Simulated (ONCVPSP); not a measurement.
# Probing ONCVPSP with odd inputs (Ir, ONCV)

A potential is built and tested first. Its input is then changed in one place at a time, on purpose and often against sense, to learn how the program reacts.

The numbers are computed with ONCVPSP 4.0.1 (PBEsol, fully relativistic, spin-unpolarised reference atom).

8 further runs of the same task are left out: 6 that didn't finish, 2 set aside as unsound or not needed.

### 1 The design

Typed settings, in words:

```json
{
 "element": "iridium (Ir, Z = 77)",
 "type": "optimised norm-conserving Vanderbilt (ONCV)",
 "frozen core": "[Kr] 4d10 4f14",
 "valence charge": "17",
 "reference configuration": "5s2 5p6 5d7 6s1 (charge +1)",
 "partial waves": "5s+6s: rc 1.90 bohr, ncon 4, nbas 9, qcut 5.2 1/bohr, 2 projectors; 5p: rc 1.60 bohr, ncon 4, nbas 7, qcut 7.3 1/bohr, 2 projectors, debl 2.9 Ha; 5d: rc 1.50 bohr, ncon 4, nbas 9, qcut 7.3 1/bohr, 2 projectors, debl 1.8 Ha",
 "local potential": "polynomial inside 1.30 bohr (lpopt 5, dvloc0 2 Ha)",
 "core correction": "polynomial model core, fcfact 0.15"
}
```

An earlier all-electron run gives the scale for the radii.

All-electron outer shells of the reference configuration (PBEsol, scalar-relativistic, ld1.x):

```json
{"shell": "5s", "level (eV)": "-106.37", "outermost node (bohr)": "0.50", "outermost maximum (bohr)": "0.89"}
{"shell": "4f", "level (eV)": "-70.55", "outermost node (bohr)": "–", "outermost maximum (bohr)": "0.39"}
{"shell": "5p", "level (eV)": "-63.08", "outermost node (bohr)": "0.54", "outermost maximum (bohr)": "1.01"}
{"shell": "5d", "level (eV)": "-15.36", "outermost node (bohr)": "0.59", "outermost maximum (bohr)": "1.29"}
{"shell": "6s", "level (eV)": "-13.61", "outermost node (bohr)": "1.17", "outermost maximum (bohr)": "2.32"}
{"shell": "6p", "level (eV)": "-7.16", "outermost node (bohr)": "1.38", "outermost maximum (bohr)": "3.02"}
```

### 2 The unchanged input

File Ir.dat:

```
# ATOM AND REFERENCE CONFIGURATION
# atsym  z   nc   nv     iexc    psfile
  Ir 77.00   10    4  -116133      upf
#
#   n    l    f
    1    0    2.00
    2    0    2.00
    2    1    6.00
    3    0    2.00
    3    1    6.00
    3    2   10.00
    4    0    2.00
    4    1    6.00
    4    2   10.00
    4    3   14.00
    5    0    2.00
    5    1    6.00
    5    2    7.00
    6    0    1.00
#
# PSEUDOPOTENTIAL AND OPTIMIZATION
# lmax
    2
#
#   l,   rc,      ep,       ncon, nbas, qcut
    0    1.90    0.00    4    9    5.20
    1    1.60    0.00    4    7    7.30
    2    1.50    0.00    4    9    7.30
#
# LOCAL POTENTIAL
# lloc, lpopt,  rc(5),   dvloc0
    4    5    1.30    2.00
#
# VANDERBILT-KLEINMAN-BYLANDER PROJECTORs
# l, nproj, debl
    0    2    3.90
    1    2    2.90
    2    2    1.80
#
# MODEL CORE CHARGE
# icmod, fcfact, rcfact
    1    0.15    0.00
#
# LOG DERIVATIVE ANALYSIS
# epsh1, epsh2, depsh
   -5.00    5.00    0.04
#
# OUTPUT GRID
# rlmax, drl
    6.00    0.01
#
# TEST CONFIGURATIONS
# ncnf
    4
# nvcnf
#   n    l    f
    4
    5    0    2.00
    5    1    6.00
    5    2    7.00
    6    0    2.00
#
    4
    5    0    2.00
    5    1    6.00
    5    2    7.00
    6    0    0.00
#
    4
    5    0    2.00
    5    1    6.00
    5    2    6.00
    6    0    0.00
#
    4
    5    0    2.00
    5    1    6.00
    5    2    5.00
    6    0    0.00
#
```

Command:

```
$ oncvpspr.x < Ir.dat > Ir.out
```

Output in Ir.out (without the consistency checks and plot data):

```text
ONCVPSP  (Optimized Norm-Conservinng Vanderbilt PSeudopotential)
relativistic version 4.0.1

#   n    l    f        energy (Ha)
    1    0    2.00    -2.7930345D+03
    2    0    2.00    -4.8848555D+02
    2    1    6.00    -4.0814380D+02    -4.6793148D+02
    3    0    2.00    -1.1446863D+02
    3    1    6.00    -9.2177666D+01    -1.0526731D+02
    3    2   10.00    -7.3993303D+01    -7.6822391D+01
    4    0    2.00    -2.4646370D+01
    4    1    6.00    -1.7667612D+01    -2.0766936D+01
    4    2   10.00    -1.0736282D+01    -1.1311514D+01
    4    3   14.00    -2.5352310D+00    -2.6498951D+00
    5    0    2.00    -3.8999451D+00
    5    1    6.00    -2.1805003D+00    -2.6812253D+00
    5    2    7.00    -5.4640945D-01    -5.9307346D-01
    6    0    1.00    -5.0041926D-01

Reference configufation results
  iterations    25
  all-electron total energy (Ha)   -1.78525938D+04

Begin loop to  construct optimized pseudo wave functions
and semi-local pseudopoentials for all angular momenta

Calculating optimized projector #   1

 for l=   0

    Fraction of norm inside rc  0.990218
    Optimizing pswf for qcut=   5.20 a_B^-1,  ecut=  13.50 Ha
    Residual kinetic energy error=  1.53D-05 Ha

    Energy error per electron        Cutoff
         Ha          eV             Ha
         0.01000     0.27211        6.22
         0.00100     0.02721        8.11
         0.00010     0.00272        9.54
         0.00001     0.00027       26.56

Calculating optimized projector #   2

 for l=   0

    Fraction of norm inside rc  0.180429
    Optimizing pswf for qcut=   5.20 a_B^-1,  ecut=  13.50 Ha
    Residual kinetic energy error=  2.06D-04 Ha

    Energy error per electron        Cutoff
         Ha          eV             Ha
         0.01000     0.27211        5.20
         0.00100     0.02721        7.47
         0.00010     0.00272       21.46
         0.00001     0.00027       79.36

   Wellstate for l =  1  n =  7 kap= -2
     eigenvalue =   0.7195
     asymptotic potential =   1.2195
     half-point radius =  4.3995

Calculating optimized projector #   1

 for l=   1

    Fraction of norm inside rc  0.866791
    Optimizing pswf for qcut=   7.30 a_B^-1,  ecut=  26.65 Ha
    Residual kinetic energy error=  5.24D-05 Ha

    Energy error per electron        Cutoff
         Ha          eV             Ha
         0.01000     0.27211        9.67
         0.00100     0.02721       19.54
         0.00010     0.00272       25.41
         0.00001     0.00027       53.91

Calculating optimized projector #   2

 for l=   1

    Fraction of norm inside rc  0.046891
    Optimizing pswf for qcut=   7.30 a_B^-1,  ecut=  26.65 Ha
    Residual kinetic energy error=  6.31D-05 Ha

    Energy error per electron        Cutoff
         Ha          eV             Ha
         0.01000     0.27211        8.54
         0.00100     0.02721       17.90
         0.00010     0.00272       25.61
         0.00001     0.00027       56.10

   Wellstate for l =  1  n =  7 kap=  1
     eigenvalue =   0.2188

Calculating optimized projector #   1

 for l=   1

    Fraction of norm inside rc  0.919469
    Optimizing pswf for qcut=   7.30 a_B^-1,  ecut=  26.65 Ha
    Residual kinetic energy error=  2.05D-05 Ha

    Energy error per electron        Cutoff
         Ha          eV             Ha
         0.01000     0.27211       11.97
         0.00100     0.02721       14.72
         0.00010     0.00272       18.70
         0.00001     0.00027       39.76

Calculating optimized projector #   2

 for l=   1

    Fraction of norm inside rc  0.054053
    Optimizing pswf for qcut=   7.30 a_B^-1,  ecut=  26.65 Ha
    Residual kinetic energy error=  5.67D-05 Ha

    Energy error per electron        Cutoff
         Ha          eV             Ha
         0.01000     0.27211       10.16
         0.00100     0.02721       13.45
         0.00010     0.00272       24.70
         0.00001     0.00027       61.69

   Wellstate for l =  2  n =  6 kap= -3
     eigenvalue =   1.2536
     asymptotic potential =   1.7536
     half-point radius =  2.6144

Calculating optimized projector #   1

 for l=   2

    Fraction of norm inside rc  0.455970
    Optimizing pswf for qcut=   7.30 a_B^-1,  ecut=  26.62 Ha
    Residual kinetic energy error=  6.51D-06 Ha

    Energy error per electron        Cutoff
         Ha          eV             Ha
         0.01000     0.27211       13.54
         0.00100     0.02721       17.53
         0.00010     0.00272       20.79
         0.00001     0.00027       24.11

Calculating optimized projector #   2

 for l=   2

    Fraction of norm inside rc  0.162488
    Optimizing pswf for qcut=   7.30 a_B^-1,  ecut=  26.62 Ha
    Residual kinetic energy error=  1.02D-05 Ha

    Energy error per electron        Cutoff
         Ha          eV             Ha
         0.01000     0.27211       14.06
         0.00100     0.02721       18.35
         0.00010     0.00272       21.76
         0.00001     0.00027       28.11

   Wellstate for l =  2  n =  6 kap=  2
     eigenvalue =   1.2069

Calculating optimized projector #   1

 for l=   2

    Fraction of norm inside rc  0.492517
    Optimizing pswf for qcut=   7.30 a_B^-1,  ecut=  26.62 Ha
    Residual kinetic energy error=  4.25D-06 Ha

    Energy error per electron        Cutoff
         Ha          eV             Ha
         0.01000     0.27211       14.47
         0.00100     0.02721       18.63
         0.00010     0.00272       22.00
         0.00001     0.00027       25.47

Calculating optimized projector #   2

 for l=   2

    Fraction of norm inside rc  0.162630
    Optimizing pswf for qcut=   7.30 a_B^-1,  ecut=  26.62 Ha
    Residual kinetic energy error=  8.90D-06 Ha

    Energy error per electron        Cutoff
         Ha          eV             Ha
         0.01000     0.27211       14.92
         0.00100     0.02721       19.29
         0.00010     0.00272       22.70
         0.00001     0.00027       27.45

Construct Vanderbilt / Kleinmman-Bylander projectors

B matrix Hermiticity error, ll=  0  kap= -1
   1   2    6.0086D-04

  Orthonormal projector coefficients  6.7223E+00  1.2055E+00

B matrix Hermiticity error, ll=  1  kap= -2
   1   2   -3.6444D-04

  Orthonormal projector coefficients  6.7599E+00  1.0425E+00

B matrix Hermiticity error, ll=  1  kap=  1
   1   2   -4.6001D-04

  Orthonormal projector coefficients  5.7805E+00  8.6114E-01

B matrix Hermiticity error, ll=  2  kap= -3
   1   2    2.6886D-04

  Orthonormal projector coefficients  2.8954E+00  3.6224E-01

B matrix Hermiticity error, ll=  2  kap=  2
   1   2    2.8640D-04

  Orthonormal projector coefficients  2.7210E+00  3.0866E-01

 Orthonormal scalar projector coefficients, l =  1
  6.3981E+00  1.0041E+00  9.2666E-03  4.0368E-03

 Orthonormal spin-orbit projector coefficients, l =  1
  1.0755E+00 -3.1278E-01  5.9321E-02 -4.8171E-02

 Orthonormal scalar projector coefficients, l =  2
  2.8219E+00  3.4229E-01  1.8833E-03  3.4946E-04

 Orthonormal spin-orbit projector coefficients, l =  2
  1.2478E-01 -5.1535E-02  2.0161E-02 -2.1793E-03

Model core correction analysis
  based on d2Exc/dn_idn_j

d2excae - all-electron derivatives

   -2.363578D-02   -2.005467D-02   -9.838085D-03   -1.570416D-03
   -2.006601D-02   -1.902953D-02   -1.146224D-02   -1.622936D-03
   -9.928839D-03   -1.163303D-02   -1.019048D-02   -1.973975D-03
   -1.708892D-03   -1.950225D-03   -2.509081D-03   -1.126575D-03

d2excps - pseudofunction derivatives with no core correction

   -5.694888D-02   -3.454883D-02   -1.439592D-02   -4.803980D-03
   -3.456976D-02   -3.158813D-02   -1.769782D-02   -2.702755D-03
   -1.455658D-02   -1.800008D-02   -1.499442D-02   -2.659337D-03
   -5.050859D-03   -3.281705D-03   -3.605839D-03   -1.822260D-03

rms 2nd derivative error    1.077999E-02

Polynomial model core charge

d2excps - pseudofunction derivatives with core correction

   -3.108048D-02   -2.314225D-02   -1.124821D-02   -2.401808D-03
   -2.316185D-02   -2.432298D-02   -1.530028D-02   -1.863409D-03
   -1.140592D-02   -1.559726D-02   -1.407651D-02   -2.461264D-03
   -2.642588D-03   -2.432488D-03   -3.391700D-03   -1.567221D-03

rms 2nd derivative error    3.115913E-03

Pseudoatom total energy -106.450294

Diagnostic tests using Vanderbilt-Kleinman-Bylander pseudopotentials
  relativistic with J = L +/- 1/2 projectors

   l  kap   rcore       rmatch      e in        delta e    norm test   slope test

   0  -1   1.9108592   1.9688771  -3.8999451   0.0000030   1.0002546   1.0002260
   0  -1   1.9108592   1.9688771  -0.5004193   0.0000013   1.0000384   1.0000283

   1  -2   1.6065241   1.6553017  -2.1805003  -0.0000041   1.0001719   1.0001878
   1   1   1.6065241   1.6553017  -2.6812253   0.0000064   1.0001775   1.0001760
   1  -2   1.6065241   1.6553017   0.7194997   0.0000446   1.0004305   1.0004305
   1   1   1.6065241   1.6553017   0.6695100   0.0000672   1.0004359   1.0004359

   2  -3   1.5042134   1.5498846  -0.5464094  -0.0000061   1.0000950   1.0001580
   2   2   1.5042134   1.5498846  -0.5930735   0.0000218   1.0001092   1.0000818
   2  -3   1.5042134   1.5498846   1.2535906   0.0000115   1.0003592   1.0003592
   2   2   1.5042134   1.5498846   1.2256072   0.0000138   1.0003677   1.0003677

Diagnostic tests using Vanderbilt-Kleinman-Bylander pseudopotentials
  relativistic with scalar and spin-orbit non-local projectors

   l  kap   rcore       rmatch      e in        delta e    norm test   slope test

   0  -1   1.9108592   1.9688771  -3.8999451   0.0000030   1.0002546   1.0002260
   0  -1   1.9108592   1.9688771  -0.5004193   0.0000013   1.0000384   1.0000283

   1  -2   1.6065241   1.6553017  -2.1805003  -0.0005334   1.0001520   0.9999375
   1   1   1.6065241   1.6553017  -2.6812253  -0.0004518   1.0001114   0.9999672
   1  -2   1.6065241   1.6553017   0.7194997   0.0000446   1.0004296   1.0004296
   1   1   1.6065241   1.6553017   0.6695100  -0.0000263   1.0005059   1.0005059

   2  -3   1.5042134   1.5498846  -0.5464094  -0.0000796   1.0000616   0.9997766
   2   2   1.5042134   1.5498846  -0.5930735  -0.0000533   1.0000803   0.9997822
   2  -3   1.5042134   1.5498846   1.2535906  -0.0000382   1.0003321   1.0003321
   2   2   1.5042134   1.5498846   1.2256072  -0.0000258   1.0003421   1.0003421

Ghost test for J = L + 1/2

 Testing for bound ghosts
   n   l    E NL Schr. Eq   E Basis Diag.   E Cutoff

   1   0       -3.899942       -3.899942     96.53
   2   0       -0.500418       -0.491791     96.53

   2   1       -2.180504       -2.180496     86.86

   3   2       -0.546416       -0.539818    195.61

 Testing for highly-localized positive-energy ghosts
       l    <radius>/rc     E Basis Diag.   E Cutoff

Ghost test for J = L - 1/2

 Testing for bound ghosts
   n   l    E NL Schr. Eq   E Basis Diag.   E Cutoff

   1   0       -3.899942       -3.899942     96.53
   2   0       -0.500418       -0.491791     96.53

   2   1       -2.681219       -2.681216     86.86

   3   2       -0.593052       -0.588027    195.61

 Testing for highly-localized positive-energy ghosts
       l    <radius>/rc     E Basis Diag.   E Cutoff

Test configuration 0

   n   l kap    f        eae           eps        diff
   1   0  -1  2.0000-2793.03448490
   2   0  -1  2.0000 -488.48554607
   2   1  -2  4.0000 -408.14380423
   2   1   1  2.0000 -467.93148202
   3   0  -1  2.0000 -114.46862786
   3   1  -2  4.0000  -92.17766564
   3   1   1  2.0000 -105.26731370
   3   2  -3  6.0000  -73.99330295
   3   2   2  4.0000  -76.82239097
   4   0  -1  2.0000  -24.64636961
   4   1  -2  4.0000  -17.66761217
   4   1   1  2.0000  -20.76693557
   4   2  -3  6.0000  -10.73628188
   4   2   2  4.0000  -11.31151370
   4   3  -4  8.0000   -2.53523098
   4   3   3  6.0000   -2.64989505
   5   0  -1  2.0000   -3.89994513   -3.89994212    3.01E-06
   5   1  -2  4.0000   -2.18050034   -2.18050440   -4.06E-06
   5   1   1  2.0000   -2.68122532   -2.68121896    6.36E-06
   5   2  -3  4.2000   -0.54640945   -0.54641550   -6.06E-06
   5   2   2  2.8000   -0.59307346   -0.59305166    2.18E-05
   6   0  -1  1.0000   -0.50041926   -0.50041797    1.29E-06

    Total energies and differences
      AE_ref= -1.78525938E+04  AE_tst= -1.78525938E+04  dif=  0.00E+00
      PS_ref= -1.06450294E+02  PS_tst= -1.06450294E+02  dif=  2.84E-14
      PSP excitation error= -2.84E-14

Test configuration 1

   n   l kap    f        eae           eps        diff
   1   0  -1  2.0000-2792.72715213
   2   0  -1  2.0000 -488.18097297
   2   1  -2  4.0000 -407.83921131
   2   1   1  2.0000 -467.62668851
   3   0  -1  2.0000 -114.16371345
   3   1  -2  4.0000  -91.87274338
   3   1   1  2.0000 -104.96240909
   3   2  -3  6.0000  -73.68857980
   3   2   2  4.0000  -76.51768615
   4   0  -1  2.0000  -24.34122340
   4   1  -2  4.0000  -17.36249988
   4   1   1  2.0000  -20.46180487
   4   2  -3  6.0000  -10.43126791
   4   2   2  4.0000  -11.00648817
   4   3  -4  8.0000   -2.23019321
   4   3   3  6.0000   -2.34486092
   5   0  -1  2.0000   -3.59415365   -3.59160213    2.55E-03
   5   1  -2  4.0000   -1.87348774   -1.87317702    3.11E-04
   5   1   1  2.0000   -2.37480640   -2.37402049    7.86E-04
   5   2  -3  4.2000   -0.24644701   -0.24666511   -2.18E-04
   5   2   2  2.8000   -0.29156296   -0.29173740   -1.74E-04
   6   0  -1  2.0000   -0.23456694   -0.23438905    1.78E-04

    Total energies and differences
      AE_ref= -1.78525938E+04  AE_tst= -1.78529590E+04  dif= -3.65E-01
      PS_ref= -1.06450294E+02  PS_tst= -1.06815376E+02  dif= -3.65E-01
      PSP excitation error= -1.13E-04

Test configuration 2

   n   l kap    f        eae           eps        diff
   1   0  -1  2.0000-2793.38173123
   2   0  -1  2.0000 -488.82901919
   2   1  -2  4.0000 -408.48730870
   2   1   1  2.0000 -468.27527068
   3   0  -1  2.0000 -114.81225594
   3   1  -2  4.0000  -92.52129784
   3   1   1  2.0000 -105.61094631
   3   2  -3  6.0000  -74.33671314
   3   2   2  4.0000  -77.16578635
   4   0  -1  2.0000  -24.99014299
   4   1  -2  4.0000  -18.01132049
   4   1   1  2.0000  -21.11068683
   4   2  -3  6.0000  -11.07984131
   4   2   2  4.0000  -11.65509652
   4   3  -4  8.0000   -2.87870378
   4   3   3  6.0000   -2.99337441
   5   0  -1  2.0000   -4.24348725   -4.24757646   -4.09E-03
   5   1  -2  4.0000   -2.52445823   -2.52521797   -7.60E-04
   5   1   1  2.0000   -3.02507477   -3.02650008   -1.43E-03
   5   2  -3  4.2000   -0.87877376   -0.87869039    8.34E-05
   5   2   2  2.8000   -0.92737576   -0.92729822    7.75E-05
   6   0  -1  0.0000   -0.78906655   -0.78906655    0.00E+00

    Total energies and differences
      AE_ref= -1.78525938E+04  AE_tst= -1.78519506E+04  dif=  6.43E-01
      PS_ref= -1.06450294E+02  PS_tst= -1.05806892E+02  dif=  6.43E-01
      PSP excitation error= -2.27E-04

Test configuration 3

   n   l kap    f        eae           eps        diff
   1   0  -1  2.0000-2793.90272641
   2   0  -1  2.0000 -489.35196682
   2   1  -2  4.0000 -409.01026972
   2   1   1  2.0000 -468.79816181
   3   0  -1  2.0000 -115.33267032
   3   1  -2  4.0000  -93.04166007
   3   1   1  2.0000 -106.13149491
   3   2  -3  6.0000  -74.85758006
   3   2   2  4.0000  -77.68674060
   4   0  -1  2.0000  -25.50928539
   4   1  -2  4.0000  -18.53037644
   4   1   1  2.0000  -21.62983603
   4   2  -3  6.0000  -11.59886987
   4   2   2  4.0000  -12.17416648
   4   3  -4  8.0000   -3.39677498
   4   3   3  6.0000   -3.51153776
   5   0  -1  2.0000   -4.75324427   -4.75837972   -5.14E-03
   5   1  -2  4.0000   -3.02243543   -3.02382940   -1.39E-03
   5   1   1  2.0000   -3.52964833   -3.53167528   -2.03E-03
   5   2  -3  3.6000   -1.33450132   -1.33473316   -2.32E-04
   5   2   2  2.4000   -1.38807742   -1.38833560   -2.58E-04
   6   0  -1  0.0000   -1.15258557   -1.15258557    0.00E+00

    Total energies and differences
      AE_ref= -1.78525938E+04  AE_tst= -1.78508272E+04  dif=  1.77E+00
      PS_ref= -1.06450294E+02  PS_tst= -1.04683429E+02  dif=  1.77E+00
      PSP excitation error= -2.83E-04

Test configuration 4

   n   l kap    f        eae           eps        diff
   1   0  -1  2.0000-2794.47918737
   2   0  -1  2.0000 -489.93080008
   2   1  -2  4.0000 -409.58915935
   2   1   1  2.0000 -469.37701578
   3   0  -1  2.0000 -115.90718660
   3   1  -2  4.0000  -93.61608818
   3   1   1  2.0000 -106.70624971
   3   2  -3  6.0000  -75.43281382
   3   2   2  4.0000  -78.26212173
   4   0  -1  2.0000  -26.08142535
   4   1  -2  4.0000  -19.10230624
   4   1   1  2.0000  -22.20197805
   4   2  -3  6.0000  -12.17068208
   4   2   2  4.0000  -12.74606981
   4   3  -4  8.0000   -3.96699526
   4   3   3  6.0000   -4.08190864
   5   0  -1  2.0000   -5.31015388   -5.31769650   -7.54E-03
   5   1  -2  4.0000   -3.56374350   -3.56640209   -2.66E-03
   5   1   1  2.0000   -4.07960248   -4.08291822   -3.32E-03
   5   2  -3  3.0000   -1.83035118   -1.83123389   -8.83E-04
   5   2   2  2.0000   -1.88905425   -1.88999761   -9.43E-04
   6   0  -1  0.0000   -1.54588729   -1.54588729    0.00E+00

    Total energies and differences
      AE_ref= -1.78525938E+04  AE_tst= -1.78492254E+04  dif=  3.37E+00
      PS_ref= -1.06450294E+02  PS_tst= -1.03081067E+02  dif=  3.37E+00
      PSP excitation error= -8.27E-04
```

It took 7.7 s on 1 thread, shared host.

Densities times 4π (e/bohr³); a dash where the program caps the true core:

```tsv
r (bohr)	pseudo valence	true core	model core
0.095	10.1	–	46.38
0.285	11.77	–	44.4
0.475	14.13	–	36.46
0.665	15.45	70.46	23.35
0.855	14.4	14.47	10.68
1.045	11.29	3.344	3.304
1.235	7.593	0.8775	0.8775
1.425	4.602	0.253	0.253
1.615	2.703	0.07788	0.07788
1.805	1.616	0.02502	0.02502
1.995	0.9977	0.008325	0.008325
2.185	0.6353	0.002846	0.002846
2.375	0.4144	0.0009942	0.0009942
```

### 3 Transferability, from the output's test configurations

Energies count from the reference configuration 5s2 5p6 5d7 6s1; the error is all-electron less pseudo.

| valence configuration | charge | ΔE all-electron (eV) | error AE − PS (meV) |
| --- | --- | --- | --- |
| 5s2 5p6 5d7 6s2 | 0 | -9.937 | -3.1 |
| 5s2 5p6 5d7 6s0 | +2 | 17.502 | -6.2 |
| 5s2 5p6 5d6 6s0 | +3 | 48.071 | -7.7 |
| 5s2 5p6 5d5 6s0 | +4 | 91.659 | -23 |

### 4 Logarithmic derivatives

Taken from the files of the generation run. The phase is arctan(r·R′/R) of the radial function R, unwrapped, with energies in Ha. A pole is an energy at which the radial function vanishes at the test radius. The pseudo phase is shifted by a multiple of π to meet the all-electron one at the reference energy. Levels narrower than the energy grid can be missing from the poles. The last column is the largest difference on the grid between −0.5 and +0.5 Ha.

```tsv
channel	radius (bohr)	reference (Ha)	poles AE	poles PS	window around the reference with phases within 0.05 rad (Ha)	largest difference near zero (rad)
s	1.93	-0.50	-3.80, 3.17	-3.80, 2.80	below 3.2	0.002
p3/2	1.63	-2.18	-1.28	-1.28	the whole range	0.000
p1/2	1.63	-2.68	-2.06	-2.06	the whole range	0.000
d5/2	1.52	-0.55	1.92	1.92	the whole range	0.000
d3/2	1.52	-0.59	1.72	1.72	the whole range	0.000
```

Phases (rad) along the scan:

```tsv
E (Ha)	s AE	s PS	d5/2 AE	d5/2 PS
-4.96	1.292	1.292	1.255	1.254
-4.48	1.204	1.204	1.224	1.224
-4.00	-0.759	-0.759	1.184	1.183
-3.52	-1.725	-1.725	1.129	1.128
-3.04	-1.817	-1.817	1.048	1.048
-2.56	-1.885	-1.886	0.921	0.920
-2.08	-1.969	-1.969	0.695	0.695
-1.60	-2.097	-2.098	0.265	0.265
-1.12	-2.341	-2.341	-0.389	-0.389
-0.64	-2.878	-2.878	-0.905	-0.905
-0.16	-3.691	-3.692	-1.182	-1.182
0.32	-4.176	-4.179	-1.336	-1.336
0.80	-4.396	-4.400	-1.433	-1.433
1.28	-4.514	-4.520	-1.502	-1.502
1.76	-4.588	-4.597	-1.555	-1.555
2.24	-4.640	-4.654	-1.601	-1.601
2.72	-4.680	-4.704	-1.643	-1.643
3.20	-4.715	-4.760	-1.685	-1.685
3.68	-4.746	-4.857	-1.731	-1.732
4.16	-4.778	-5.480	-1.785	-1.787
4.64	-4.814	-7.636	-1.856	-1.860
```

[end of part 1 of 2]
